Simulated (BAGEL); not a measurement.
# BGeH4Cl (SMILES Cl[BH][GeH3]) at HF/6-31G(d) (density fitting with qzvpp-jkfit, spherical functions)

Aim: the vertical singlet–triplet gap of BGeH4Cl at HF/6-31G* (density fitting with qzvpp-jkfit, spherical functions), from 2 runs. 

The calculation is run with BAGEL 1.2.2.

1 further run of the same task is left out (it didn't finish). Runs told in other sessions of the task aren't counted.

### Step 1. Starting point

BGeH4Cl: 7 atoms, total charge 0, spin state singlet. SMILES: `Cl[BH][GeH3]`. Geometry: relaxed at PBE0-D4/def2-TZVP.

Bond lengths: Cl1–B2 1.738 Å, B2–Ge3 2.066 Å, B2–H4 1.193 Å, Ge3–H5 1.539 Å, Ge3–H6 1.539 Å, Ge3–H7 1.537 Å. Angles: Cl1–B2–Ge3 119.4°, Cl1–B2–H4 116.1°, Ge3–B2–H4 124.5°, B2–Ge3–H5 109.7°, B2–Ge3–H6 109.9°, B2–Ge3–H7 112.6°, H5–Ge3–H6 107.5°, H5–Ge3–H7 108.4°, H6–Ge3–H7 108.5°.

### Step 2. A single-point energy at HF/6-31G(d) (density fitting with qzvpp-jkfit, spherical functions)

The input, calc.json:

```json
{ "bagel" : [

{
  "title" : "molecule",
  "basis" : "6-31gs.json",
  "df_basis" : "qzvpp-jkfit",
  "angstrom" : true,
  "geometry" : [
    { "atom" : "Cl", "xyz" : [      -1.976000,      -1.523900,       0.066800 ] },
    { "atom" : "B", "xyz" : [      -0.280900,      -1.157900,       0.180500 ] },
    { "atom" : "Ge", "xyz" : [       0.359600,       0.783200,      -0.117500 ] },
    { "atom" : "H", "xyz" : [       0.439400,      -2.075400,       0.430000 ] },
    { "atom" : "H", "xyz" : [      -0.028000,       1.247000,      -1.533300 ] },
    { "atom" : "H", "xyz" : [      -0.333800,       1.724000,       0.884000 ] },
    { "atom" : "H", "xyz" : [       1.881000,       0.935000,       0.043800 ] }
  ]
},

{ "title" : "hf" },

{ "title" : "print", "file" : "orbitals.molden", "orbitals" : true }

]}
```

The basis set 6-31G* is read from a file made from the Basis Set Exchange's data (not shown).

On the command line:

```sh
$ BAGEL_NUM_THREADS=1 BAGEL calc.json > calc.out
```

Standard output:

```text
* using 1 threads per process

  ===============================================================
  ===============================================================

  *** Geometry ***

  { "atom" : "Cl", "xyz" : [     -3.734099,     -2.879754,      0.126234 ] },
  { "atom" : "B", "xyz" : [     -0.530824,     -2.188114,      0.341096 ] },
  { "atom" : "Ge", "xyz" : [      0.679546,      1.480034,     -0.222043 ] },
  { "atom" : "H", "xyz" : [      0.830346,     -3.921938,      0.812582 ] },
  { "atom" : "H", "xyz" : [     -0.052912,      2.356488,     -2.897517 ] },
  { "atom" : "H", "xyz" : [     -0.630791,      3.257888,      1.670518 ] },
  { "atom" : "H", "xyz" : [      3.554575,      1.766894,      0.082770 ] },

  Number of auxiliary basis functions:      541

  Since a DF basis is specified, we compute 2- and 3-index integrals:
    o Being stored without compression. Storage requirement is 0.022 GB

  Number of basis functions:       72
  Number of electrons      :       58

    * METHOD: MOLECULE                             0.26

  *** RHF ***

  === Nuclear Repulsion ===
   209.5720830607

      * DIIS with orbital gradients will be used.

  === RHF iteration (6-31gs.json) ===
      0      -2561.53127598          0.00738351           0.07
      1      -2561.57149633          0.00249621           0.06
      2      -2561.57560192          0.00101091           0.06
      3      -2561.57625215          0.00016399           0.06
      4      -2561.57627130          0.00006628           0.06
      5      -2561.57627490          0.00001803           0.06
      6      -2561.57627521          0.00000621           0.06
      7      -2561.57627525          0.00000207           0.06
      8      -2561.57627525          0.00000047           0.06
      9      -2561.57627525          0.00000021           0.06
     10      -2561.57627525          0.00000006           0.06
     11      -2561.57627525          0.00000002           0.07
     12      -2561.57627525          0.00000000           0.06
    * SCF iteration converged.

    * Permanent dipole moment:
           (   -0.364371,     0.043593,    -0.049325) a.u.

    * METHOD: HF                                   1.05

    * METHOD: PRINT                                0.01

  ===============================================================
```

Run time: 1.5 s. Hardware: 1 thread of Arm Neoverse V2, shared host; peak memory 0.12 GiB.

### Step 3. The triplet

The input, hf.json:

```json
{ "bagel": [

{
  "title": "molecule",
  "basis": "6-31gs.json",
  "df_basis": "qzvpp-jkfit",
  "angstrom": true,
  "geometry": [
    { "atom": "Cl", "xyz": [      -1.976000,      -1.523900,       0.066800 ] },
    { "atom": "B", "xyz": [      -0.280900,      -1.157900,       0.180500 ] },
    { "atom": "Ge", "xyz": [       0.359600,       0.783200,      -0.117500 ] },
    { "atom": "H", "xyz": [       0.439400,      -2.075400,       0.430000 ] },
    { "atom": "H", "xyz": [      -0.028000,       1.247000,      -1.533300 ] },
    { "atom": "H", "xyz": [      -0.333800,       1.724000,       0.884000 ] },
    { "atom": "H", "xyz": [       1.881000,       0.935000,       0.043800 ] }
  ]
},

{
  "title": "uhf",
  "nopen": 2
},

{
  "title": "print",
  "file": "orbitals.molden",
  "orbitals": true
}

]}
```

The basis set 6-31G* is read from a file made from the Basis Set Exchange's data (not shown).

On the command line:

```sh
$ BAGEL_NUM_THREADS=1 BAGEL hf.json > hf.out
```

Standard output:

```text
* using 1 threads per process

  ===============================================================
  ===============================================================

  *** Geometry ***

  { "atom" : "Cl", "xyz" : [     -3.734099,     -2.879754,      0.126234 ] },
  { "atom" : "B", "xyz" : [     -0.530824,     -2.188114,      0.341096 ] },
  { "atom" : "Ge", "xyz" : [      0.679546,      1.480034,     -0.222043 ] },
  { "atom" : "H", "xyz" : [      0.830346,     -3.921938,      0.812582 ] },
  { "atom" : "H", "xyz" : [     -0.052912,      2.356488,     -2.897517 ] },
  { "atom" : "H", "xyz" : [     -0.630791,      3.257888,      1.670518 ] },
  { "atom" : "H", "xyz" : [      3.554575,      1.766894,      0.082770 ] },

  Number of auxiliary basis functions:      541

  Since a DF basis is specified, we compute 2- and 3-index integrals:
    o Being stored without compression. Storage requirement is 0.022 GB

  Number of basis functions:       72
  Number of electrons      :       58

    * METHOD: MOLECULE                             0.26

  *** Open-shell HF ***

  === Nuclear Repulsion ===
   209.5720830607

      * DIIS with orbital gradients will be used.

  === UHF iteration (6-31gs.json) ===
      0      -2561.38013875          0.01524862           0.13
      1      -2561.42933591          0.00544733           0.13
      2      -2561.43593328          0.00263143           0.13
      3      -2561.43739696          0.00135526           0.13
      4      -2561.43825364          0.00062428           0.13
      5      -2561.43860721          0.00040125           0.13
      6      -2561.43885193          0.00015785           0.13
      7      -2561.43889799          0.00007448           0.13
      8      -2561.43890754          0.00002711           0.13
      9      -2561.43890882          0.00000822           0.13
     10      -2561.43890897          0.00000458           0.13
     11      -2561.43890901          0.00000264           0.13
     12      -2561.43890903          0.00000129           0.13
     13      -2561.43890904          0.00000062           0.13
     14      -2561.43890904          0.00000040           0.13
     15      -2561.43890904          0.00000029           0.13
     16      -2561.43890904          0.00000016           0.13
     17      -2561.43890904          0.00000009           0.13
     18      -2561.43890904          0.00000005           0.13
     19      -2561.43890904          0.00000002           0.13
     20      -2561.43890904          0.00000001           0.13
     21      -2561.43890904          0.00000001           0.13
    * SCF iteration converged.

    * S^2 (UHF) is 2.0126

    * Permanent dipole moment:
           (   -0.739673,    -0.925266,     0.093315) a.u.

    * METHOD: UHF                                  3.06

    * METHOD: PRINT                                0.01

  ===============================================================
```

Run time: 3.6 s. Hardware: 1 thread of Arm Neoverse V2, shared host; peak memory 0.12 GiB.

### Step 4. Summary of results

Level: HF/6-31G* (density fitting with qzvpp-jkfit, spherical functions).

| quantity | value |
| --- | --- |
| singlet: total energy | -2561.57628 Eh |
| singlet: dipole moment | 0.94 D |
| singlet: HOMO energy | -10.84 eV |
| singlet: LUMO energy | 1.59 eV |
| singlet: HOMO–LUMO gap | 12.43 eV |
| triplet: total energy | -2561.43891 Eh |
| triplet: dipole moment | 3.02 D |
| triplet: ⟨S²⟩ | 2.013 |
| vertical energy of the triplet above the singlet | 3.738 eV |

**Reading.** At this shape the triplet lies 3.74 eV (86 kcal/mol) above the singlet.
